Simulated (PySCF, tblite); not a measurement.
# C₄H₁₃NSeSi: geometry, infrared bands and NMR shifts

Wanted: the infrared bands and NMR shifts of C₄H₁₃NSeSi (`CCCN[SiH2][Se]C`), by calculation.

Programs: tblite 0.8.0 and PySCF 2.14.0, with density-fitted response routines of our own. Each step states its level of theory. These are calculated values for one molecule in the gas phase, unless marked as measured. Atoms are numbered from 0 throughout.

## (1) The starting structure

20 atoms, charge 0, multiplicity 1; geometry from: force field or distance geometry start.

Bonds of the start (Å): C0–C1 1.52, C1–C2 1.53, C2–N3 1.42, N3–Si4 1.76, Si4–Se5 2.30, Se5–C6 1.93, C0–H7 1.11, C0–H8 1.13, C0–H9 1.11, C1–H10 1.13, C1–H11 1.09, C2–H12 1.13, C2–H13 1.11, N3–H14 1.02, Si4–H15 1.48, Si4–H16 1.46, C6–H17 1.09, C6–H18 1.11, C6–H19 1.11.

## (2) Optimising the geometry with GFN2-xTB

The job: settings as JSON, then the geometry in Å.

```
{"job": {"kind": "relax", "xc": "GFN2-xTB", "basis": "xTB"}, "charge": 0, "multiplicity": 1}
C     -3.497200     0.194700    -0.397000
C     -2.009600     0.260100    -0.712700
C     -1.259600    -0.867100     0.003200
N      0.140800    -0.867300    -0.248100
Si     1.020100     0.566500     0.267000
Se     3.002100     0.548300    -0.897700
C      4.495000     0.029400     0.214500
H     -4.099900     0.108800    -1.323800
H     -3.636600    -0.725700     0.239800
H     -3.835800     1.070900     0.195900
H     -1.676200     1.217900    -0.224900
H     -1.813700     0.226800    -1.787200
H     -1.718600    -1.808000    -0.415300
H     -1.530400    -0.912700     1.076200
H      0.328200    -1.224400    -1.180800
H      0.282000     1.786400    -0.121800
H      1.298900     0.646600     1.696000
H      4.856600     0.846600     0.838900
H      4.310300    -0.871600     0.836500
H      5.338300    -0.215300    -0.471200
```

Started as:

```sh
$ OMP_NUM_THREADS=1 python probes_run.py task.json out
```

This one command runs all jobs of the session in turn.

Log:

```text
step      E/eV     max force
  0    -626.98633    2.108
  1    -627.17133    0.688
  2    -627.23021    0.512
  3    -627.28079    0.562
  4    -627.31067    0.475
  5    -627.33791    0.393
  6    -627.36041    0.396
  7    -627.38363    0.312
  8    -627.40542    0.351
  9    -627.42583    0.314
 10    -627.44235    0.330
 11    -627.45496    0.240
 12    -627.46375    0.212
 13    -627.47051    0.204
 14    -627.47732    0.196
 15    -627.48402    0.183
 16    -627.48959    0.150
 17    -627.49424    0.152
 18    -627.49942    0.180
 19    -627.50669    0.217
 20    -627.51618    0.262
 21    -627.52557    0.239
 22    -627.53293    0.170
 23    -627.53845    0.145
 24    -627.54335    0.156
 25    -627.54846    0.177
 26    -627.55322    0.147
 27    -627.55762    0.163
 28    -627.56204    0.157
 29    -627.56637    0.152
 30    -627.56971    0.129
 31    -627.57177    0.105
 32    -627.57314    0.081
 33    -627.57445    0.086
 34    -627.57590    0.087
 35    -627.57738    0.085
 36    -627.57876    0.091
 37    -627.58015    0.092
 38    -627.58177    0.106
 39    -627.58385    0.140
 40    -627.58650    0.163
 41    -627.58959    0.157
 42    -627.59292    0.149
 43    -627.59641    0.154
 44    -627.59976    0.124
 45    -627.60245    0.102
 46    -627.60464    0.101
 47    -627.60683    0.135
 48    -627.60910    0.163
 49    -627.61125    0.180
 50    -627.61349    0.109
 51    -627.61615    0.153
 52    -627.61901    0.166
 53    -627.62466    0.208
 54    -627.63031    0.210
 55    -627.63542    0.261
 56    -627.64092    0.242
 57    -627.64868    0.257
 58    -627.65804    0.223
 59    -627.66781    0.185
 60    -627.67299    0.199
 61    -627.67633    0.213
 62    -627.67993    0.150
 63    -627.68215    0.121
 64    -627.68673    0.103
 65    -627.68874    0.116
 66    -627.69094    0.087
 67    -627.69183    0.074
 68    -627.69286    0.093
 69    -627.69399    0.099
 70    -627.69525    0.090
 71    -627.69636    0.087
 72    -627.69734    0.066
 73    -627.69823    0.075
 74    -627.69909    0.072
 75    -627.69987    0.067
 76    -627.70053    0.062
 77    -627.70108    0.062
 78    -627.70150    0.044
 79    -627.70181    0.046
 80    -627.70215    0.055
 81    -627.70250    0.044
 82    -627.70278    0.039
 83    -627.70298    0.037
 84    -627.70321    0.035
 85    -627.70352    0.047
 86    -627.70390    0.039
 87    -627.70423    0.041
 88    -627.70448    0.044
 89    -627.70474    0.049
 90    -627.70503    0.050
 91    -627.70531    0.030
 92    -627.70554    0.029
 93    -627.70577    0.038
 94    -627.70613    0.063
 95    -627.70672    0.075
 96    -627.70749    0.063
 97    -627.70819    0.069
 98    -627.70876    0.058
 99    -627.70940    0.074
100    -627.71007    0.084
101    -627.71065    0.078
102    -627.71120    0.046
103    -627.71163    0.034
104    -627.71188    0.035
105    -627.71230    0.031
106    -627.71253    0.028
107    -627.71267    0.025
108    -627.71280    0.025
109    -627.71299    0.032
110    -627.71323    0.031
111    -627.71345    0.030
112    -627.71362    0.029
113    -627.71376    0.029
114    -627.71395    0.030
115    -627.71420    0.027
116    -627.71444    0.036
117    -627.71464    0.036
118    -627.71487    0.043
119    -627.71517    0.050
120    -627.71557    0.048
121    -627.71594    0.041
122    -627.71624    0.044
123    -627.71651    0.042
124    -627.71684    0.058
125    -627.71724    0.054
126    -627.71757    0.032
127    -627.71777    0.031
128    -627.71795    0.032
129    -627.71821    0.041
130    -627.71858    0.062
131    -627.71908    0.062
132    -627.71976    0.065
133    -627.72046    0.065
134    -627.72147    0.083
135    -627.72272    0.104
136    -627.72380    0.111
137    -627.72467    0.110
138    -627.72566    0.100
139    -627.72655    0.071
140    -627.72866    0.113
141    -627.73129    0.149
142    -627.73364    0.119
143    -627.73531    0.106
144    -627.73623    0.115
145    -627.73686    0.091
146    -627.73764    0.056
147    -627.73833    0.074
148    -627.73901    0.057
149    -627.73948    0.058
150    -627.73972    0.036
151    -627.73993    0.057
152    -627.74016    0.042
153    -627.74038    0.031
154    -627.74054    0.021
155    -627.74064    0.022
156    -627.74073    0.022
157    -627.74080    0.024
158    -627.74088    0.024
159    -627.74097    0.021
160    -627.74108    0.026
161    -627.74120    0.025
162    -627.74131    0.031
163    -627.74141    0.027
164    -627.74150    0.025
165    -627.74159    0.024
166    -627.74165    0.016
167    -627.74171    0.018
168    -627.74174    0.012
169    -627.74177    0.014
170    -627.74181    0.018
171    -627.74185    0.017
172    -627.74191    0.016
173    -627.74195    0.020
174    -627.74199    0.018
175    -627.74202    0.014
176    -627.74207    0.019
177    -627.74213    0.019
178    -627.74220    0.022
179    -627.74228    0.020
180    -627.74236    0.023
181    -627.74245    0.020
182    -627.74256    0.030
183    -627.74267    0.033
184    -627.74279    0.036
185    -627.74290    0.032
186    -627.74300    0.020
187    -627.74308    0.018
188    -627.74315    0.018
189    -627.74321    0.018
190    -627.74326    0.015
191    -627.74329    0.010
192    -627.74330    0.009
```

Along the way: (not every step is listed)

| step | energy from step 0 (eV) | largest force (eV/Å) |
| --- | --- | --- |
| 0 | 0.0000 | 2.1084 |
| 1 | -0.1850 | 0.6877 |
| 2 | -0.2439 | 0.5117 |
| 3 | -0.2945 | 0.5617 |
| 4 | -0.3243 | 0.4748 |
| 5 | -0.3516 | 0.3926 |
| 6 | -0.3741 | 0.3957 |
| 7 | -0.3973 | 0.3123 |
| 8 | -0.4191 | 0.3509 |
| 25 | -0.5621 | 0.1771 |
| 42 | -0.6066 | 0.1486 |
| 59 | -0.6815 | 0.1850 |
| 76 | -0.7142 | 0.0620 |
| 93 | -0.7194 | 0.0383 |
| 110 | -0.7269 | 0.0313 |
| 127 | -0.7314 | 0.0313 |
| 144 | -0.7499 | 0.1152 |
| 161 | -0.7549 | 0.0249 |
| 178 | -0.7559 | 0.0219 |
| 187 | -0.7568 | 0.0181 |
| 188 | -0.7568 | 0.0175 |
| 189 | -0.7569 | 0.0178 |
| 190 | -0.7569 | 0.0151 |
| 191 | -0.7570 | 0.0100 |
| 192 | -0.7570 | 0.0088 |

Close pairs (by a distance rule), those that changed most:

| bond | before (Å) | after (Å) | change (Å) |
| --- | --- | --- | --- |
| N3–Si4 | 1.759 | 1.704 | -0.055 |
| C0–H8 | 1.128 | 1.088 | -0.040 |
| C1–H10 | 1.125 | 1.092 | -0.033 |
| C2–H12 | 1.127 | 1.096 | -0.032 |
| C6–H19 | 1.114 | 1.086 | -0.028 |
| C6–H18 | 1.110 | 1.086 | -0.024 |
| C0–H9 | 1.111 | 1.088 | -0.023 |
| C0–H7 | 1.109 | 1.087 | -0.022 |

The next job starts from the end point, and lists it.

## (3) Harmonic vibrations with GFN2-xTB

The job: settings as JSON, then the geometry in Å.

```
{"job": {"kind": "ir", "xc": "GFN2-xTB", "basis": "xTB"}, "charge": 0, "multiplicity": 1}
C     -3.532592     0.337657    -0.338833
C     -2.074880     0.246791    -0.770262
C     -1.331495    -0.864093    -0.027422
N      0.050864    -0.978231    -0.414239
Si     1.278329    -0.029144     0.290178
Se     3.148269    -0.604264    -0.875609
C      4.378393     0.441888     0.218932
H     -4.040215     1.134282    -0.876837
H     -4.049533    -0.597553    -0.541603
H     -3.602433     0.542930     0.727142
H     -1.568177     1.194170    -0.575416
H     -2.020199     0.054229    -1.844489
H     -1.832258    -1.822009    -0.205901
H     -1.354732    -0.663416     1.045065
H      0.160813    -1.275894    -1.373287
H      1.155123     1.437489     0.223442
H      1.418085    -0.422296     1.694477
H      4.097902     1.490520     0.170977
H      4.335135     0.083013     1.243511
H      5.378451     0.304609    -0.182560
```

Log:

```text
mode    cm-1     km/mol
  1      32.1      3.05
  2      40.6      0.44
  3      61.3      0.57
  4      80.5      0.18
  5     107.4      1.82
  6     131.5      0.02
  7     161.1      0.98
  8     222.8      0.56
  9     247.3      1.25
 10     277.1      3.27
 11     396.2     42.20
 12     454.3     29.42
 13     483.3     71.36
 14     500.8     61.27
 15     566.3      6.01
 16     574.5     13.27
 17     715.5    527.14
 18     786.5     20.27
 19     814.3    198.79
 20     853.4     71.52
 21     891.8      4.57
 22     894.2     21.11
 23     915.4      9.89
 24     935.9     14.60
 25    1091.3      0.22
 26    1098.4     20.57
 27    1118.5      5.04
 28    1168.0    112.47
 29    1228.6     14.73
 30    1273.8      8.10
 31    1291.1     18.77
 32    1295.6      3.65
 33    1352.3     14.08
 34    1375.3    104.11
 35    1414.7      2.45
 36    1440.0      4.25
 37    1443.7      6.52
 38    1485.9      0.50
 39    1495.3      0.20
 40    1501.3      3.55
 41    1504.7      2.71
 42    2144.8    297.86
 43    2231.2    202.54
 44    2925.1     44.97
 45    2967.5     19.91
 46    2983.9     42.41
 47    2986.5     55.62
 48    3010.2     11.29
 49    3018.3     16.30
 50    3031.2      6.87
 51    3033.9     49.42
 52    3037.1     43.12
 53    3043.0     30.74
 54    3426.2     16.00
```

The strongest bands and the atoms that carry them (share of the mass-weighted mode):

| cm⁻¹ | km/mol | atoms |
| --- | --- | --- |
| 483 | 71.4 | N3 43 %, H14 27 % |
| 716 | 527.1 | H15 49 %, H16 39 % |
| 814 | 198.8 | H16 47 %, H15 45 % |
| 853 | 71.5 | Si4 26 %, N3 22 %, C2 16 % |
| 1168 | 112.5 | N3 38 %, C2 35 %, H14 14 % |
| 1375 | 104.1 | H13 32 %, H14 29 %, N3 16 %, C2 14 % |
| 2145 | 297.9 | H15 92 % |
| 2231 | 202.5 | H16 93 % |

## (4) Nuclear shieldings: PBE0/pcSseg-1

Same as in step 3 but for these lines:

```diff
@@ -1,2 +1,2 @@
-{"job": {"kind": "ir", "xc": "GFN2-xTB", "basis": "xTB"}, "charge": 0, "multiplicity": 1}
+{"job": {"kind": "nmr", "xc": "PBE0", "basis": "pcSseg-1"}, "charge": 0, "multiplicity": 1}
 C     -3.532592     0.337657    -0.338833
```

Level: GIAO PBE0/pcSseg-1 NMR shielding, non-relativistic, gas phase.

Log:

```text
coarse grid: 71720 points
cycle   1  E = -2905.0659177585  dE = -5.192e-01  |g| = 7.796e-01  |ddm| = 3.956e+00
cycle   2  E = -2905.0539346025  dE =  1.198e-02  |g| = 6.279e-01  |ddm| = 9.494e-01
cycle   3  E = -2905.1187870988  dE = -6.485e-02  |g| = 1.785e-01  |ddm| = 6.672e-01
cycle   4  E = -2905.1254700779  dE = -6.683e-03  |g| = 3.924e-02  |ddm| = 1.800e-01
cycle   5  E = -2905.1257381949  dE = -2.681e-04  |g| = 1.108e-02  |ddm| = 3.937e-02
cycle   6  E = -2905.1257674508  dE = -2.926e-05  |g| = 1.622e-03  |ddm| = 1.076e-02
cycle   7  E = -2905.1257679476  dE = -4.968e-07  |g| = 8.560e-04  |ddm| = 2.305e-03
final grid: 150664 points
cycle   8  E = -2905.1257805148  dE =  1.325e-07  |g| = 1.161e-03  |ddm| = 1.925e-03
cycle   9  E = -2905.1257801489  dE =  3.659e-07  |g| = 1.655e-03  |ddm| = 2.323e-03
cycle  10  E = -2905.1257808699  dE = -7.209e-07  |g| = 8.218e-05  |ddm| = 1.391e-03
cycle  11  E = -2905.1257808714  dE = -1.485e-09  |g| = 9.232e-06  |ddm| = 7.643e-05
cycle  12  E = -2905.1257808714  dE = -2.274e-11  |g| = 4.048e-06  |ddm| = 1.229e-05
converged SCF energy = -2905.1257808714

GIAO shielding tensors (ppm)
atom      isotropic    diamagn.    paramagn.     s11        s22        s33       span
  0 C      173.839     244.520     -70.681    165.431    167.723    188.363     22.932
  1 C      153.781     249.307     -95.525    134.947    155.458    170.939     35.992
  2 C      136.328     244.921    -108.593    106.948    137.748    164.288     57.340
  3 N      236.153     325.288     -89.135    198.761    229.919    279.777     81.016
  4 Si     370.785     881.351    -510.566    325.892    349.978    436.486    110.594
  5 Se    2134.752    3003.765    -869.012   1858.319   1906.556   2639.382    781.063
  6 C      181.076     247.608     -66.532    172.717    175.577    194.934     22.217
  7 H       30.506      26.535       3.972     25.880     27.761     37.879     11.999
  8 H       30.872      27.430       3.442     26.502     28.943     37.172     10.671
  9 H       30.936      28.616       2.321     26.389     29.361     37.059     10.670
 10 H       30.012      33.143      -3.131     25.301     31.067     33.668      8.367
 11 H       30.442      32.151      -1.709     25.819     31.185     34.323      8.503
 12 H       28.664      31.124      -2.460     22.548     29.340     34.104     11.555
 13 H       29.138      32.580      -3.441     24.119     30.302     32.994      8.875
 14 H       31.470      35.391      -3.921     21.474     33.381     39.556     18.082
 15 H       25.994      31.638      -5.644     21.727     25.601     30.654      8.927
 16 H       26.420      31.186      -4.767     22.657     25.185     31.416      8.759
 17 H       29.830      29.458       0.372     22.903     27.547     39.041     16.138
 18 H       29.832      28.810       1.022     22.896     27.453     39.148     16.252
 19 H       29.999      27.029       2.970     23.525     26.772     39.702     16.177
```

Run time: 53 s. Hardware: 1 thread of Arm Neoverse V2, shared host; peak memory 0.94 GiB.

The references, computed at this level on geometries of the same kind, shield at (ppm): 1H TMS 31.72, 13C TMS 186.9, 29Si TMS 349.2, 15N NH3 267.7, 77Se Me2Se 1758. Their shielding less the atom's gives the shift. The references are single molecules in the gas phase, so shifts against H2O, NH3, PH3, H3PO4 or CFCl3 are not on the usual liquid scales and can be off by tens of ppm. Atoms listed in one row are averaged.

| atoms | environment | σ (ppm) | δ (ppm) |
| --- | --- | --- | --- |
| C2 | sp3 CH2 bonded to N | 136.3 | 50.6 |
| C1 | sp3 CH2 | 153.8 | 33.1 |
| C0 | methyl carbon | 173.8 | 13.1 |
| C6 | methyl carbon bonded to Se | 181.1 | 5.8 |
| H15, H16 | hydrogen on a silicon bonded to N, Se | 26.21 | 5.51 |
| H12, H13 | hydrogen on an sp3 CH2 bonded to N | 28.90 | 2.82 |
| H17, H18, H19 | hydrogen on a methyl carbon bonded to Se | 29.89 | 1.83 |
| H10, H11 | hydrogen on an sp3 CH2 | 30.23 | 1.49 |
| H7, H8, H9 | hydrogen on a methyl carbon | 30.77 | 0.95 |
| H14 | hydrogen on a nitrogen bonded to C, Si | 31.47 | 0.25 |
| N3 | nitrogen bonded to C, Si, H | 236.2 | 31.6 |
| Si4 | silicon bonded to N, Se, 2 H | 370.8 | -21.6 |
| Se5 | selenium bonded to C, Si | 2135 | -376 |

The run also stored atomic charges by several schemes (e):

| atoms | Mulliken | IAO | Hirshfeld | ESP fit |
| --- | --- | --- | --- | --- |
| C0 | -0.28 | -0.42 | -0.12 | -0.39 |
| C1 | -0.29 | -0.26 | -0.07 | 0.25 |
| C2 | -0.01 | -0.14 | -0.02 | 0.17 |
| N3 | -0.67 | -0.67 | -0.24 | -0.73 |
| Si4 | 0.76 | 0.78 | 0.31 | 0.17 |
| Se5 | -0.42 | -0.12 | -0.07 | -0.19 |
| C6 | -0.35 | -0.53 | -0.13 | -0.48 |

Mayer bond orders: C0–C1 1.06, C1–C2 1.02, C2–N3 0.96, N3–Si4 1.03, Si4–Se5 0.93, Se5–C6 1.02.

Orbitals, density, ELF and potential are computed afterwards from the orbital file.

Frontier orbitals at PBE0/pcSseg-1, with the share of their density that lies nearest to each atom:

| orbital | energy (eV) | lies on |
| --- | --- | --- |
| HOMO | -6.27 | Se5 82 % |
| LUMO | -0.09 | Se5 24 %; Si4 15 %; H14, H15, H16 about 8 % each |

ELF in a plane through or near 8 of the atoms.

Ten even steps from '0' (0.00) to '9' (1.00):
```
0000000000000000000000000000
0000000000000000000000000000
0000000000000000000000000000
0000000232000000041000000000
0000001676101420598000000000
0000001788205861899000000000
0000001788416874897037100000
0000101577627547471099700000
0003644557704867261399900000
0006874647362854885599700000
0006875524151411658337200000
0002554611455301658224100000
0000149910899605973477200000
0000059920999806970378300000
0000049900999803940156100000
0000002100699300000000000000
0000000000032000000000000000
0000000000000000000000000000
0000000000000000000000000000
0000000000000000000000000000
```
The map spans 15.9 Å across and 8.6 Å up, centred on the molecule. Atoms in the plane (x, y in Å): C0 (3.5, -0.5), C2 (1.4, 0.8), N3 (0.0, 1.0), Si4 (-1.3, 0.0), C6 (-4.4, -0.2), H8 (4.1, 0.4), H12 (1.9, 1.7), H15 (-1.2, -1.4).

log10 of the density (e/Å³) in the same plane.

Ten even steps from ' ' (-4.0) to '@' (1.2):
```
                                                        
                                                        
              ::::::..  ........::::..                  
            ::--------::::------------..                
          ..--========--========++++==::..              
        ..--==++**++++==++********##++----::..          
      ..----==******++++**%%########**======--..        
    ..--====++**####****##%%%%##%%##++++++++==::        
    ::==++******##########%%%%%%%%##****##**++--..      
    ::==**######****##@@%%######%%######%%##++--..      
    ::==**##@@##******@@%%******######%%%%**==--..      
    ::==++##%%##++++**####**++++######%%@@**==--..      
    ..--==**####++++**####++==++**##**####**==::..      
    ..::==++****====**####++==++****++******==::        
      ..--==++++==--++****==--==++++====++++--::        
        ..::----::::--====--::::----::------::          
          ..::....::::----::............::....          
                  ....::....                            
                                                        
                                                        
```
The map spans 15.9 Å across and 8.6 Å up, centred on the molecule. Atoms in the plane (x, y in Å): C0 (3.5, -0.5), C2 (1.4, 0.8), N3 (0.0, 1.0), Si4 (-1.3, 0.0), C6 (-4.4, -0.2), H8 (4.1, 0.4), H12 (1.9, 1.7), H15 (-1.2, -1.4).

On the surface of density 0.002 e/bohr³ the electrostatic potential runs from -1.10 V near Se5 to 1.35 V near H14.

## (5) Results

| quantity | value |
| --- | --- |
| strongest single infrared mode (GFN2-xTB) | 716 cm⁻¹, 527 km/mol |
| zero-point energy (GFN2-xTB) | 102.3 kcal/mol |
| 13C shifts against TMS (PBE0/pcSseg-1) | 50.6, 33.1, 13.1, 5.8 ppm |
| 1H shifts against TMS (PBE0/pcSseg-1, means over atoms taken as alike) | 5.51, 2.82, 1.83, 1.49, 0.95, 0.25 ppm |
| 15N shifts against NH3 (PBE0/pcSseg-1) | 31.6 ppm |
| 29Si shifts against TMS (PBE0/pcSseg-1) | -21.6 ppm |
| 77Se shifts against Me2Se (PBE0/pcSseg-1) | -376 ppm |
| surface potential, least and greatest | -1.10 V and 1.35 V |

What this shows: Over 192 steps the energy fell by 0.757 eV; of the close pairs, N3–Si4 changed most, 1.759 to 1.704 Å. No mode is imaginary among the 54: a minimum at this level. The strongest single mode, at 716 cm⁻¹, moves mainly H15 and H16. GFN2-xTB is a fitted tight-binding method: band positions and strengths are rough. Its intensities can rank the bands wrongly. C2 (sp3 CH2 bonded to N) lies farthest downfield among carbon, at 50.6 ppm; pulled downfield by the heteroatom. At PBE0/pcSseg-1: The widest tensor belongs to Se5: span 781 ppm, with a paramagnetic part of -869 ppm. Spin-orbit coupling is left out, which matters for shieldings and couplings at and beside the heavy atoms.
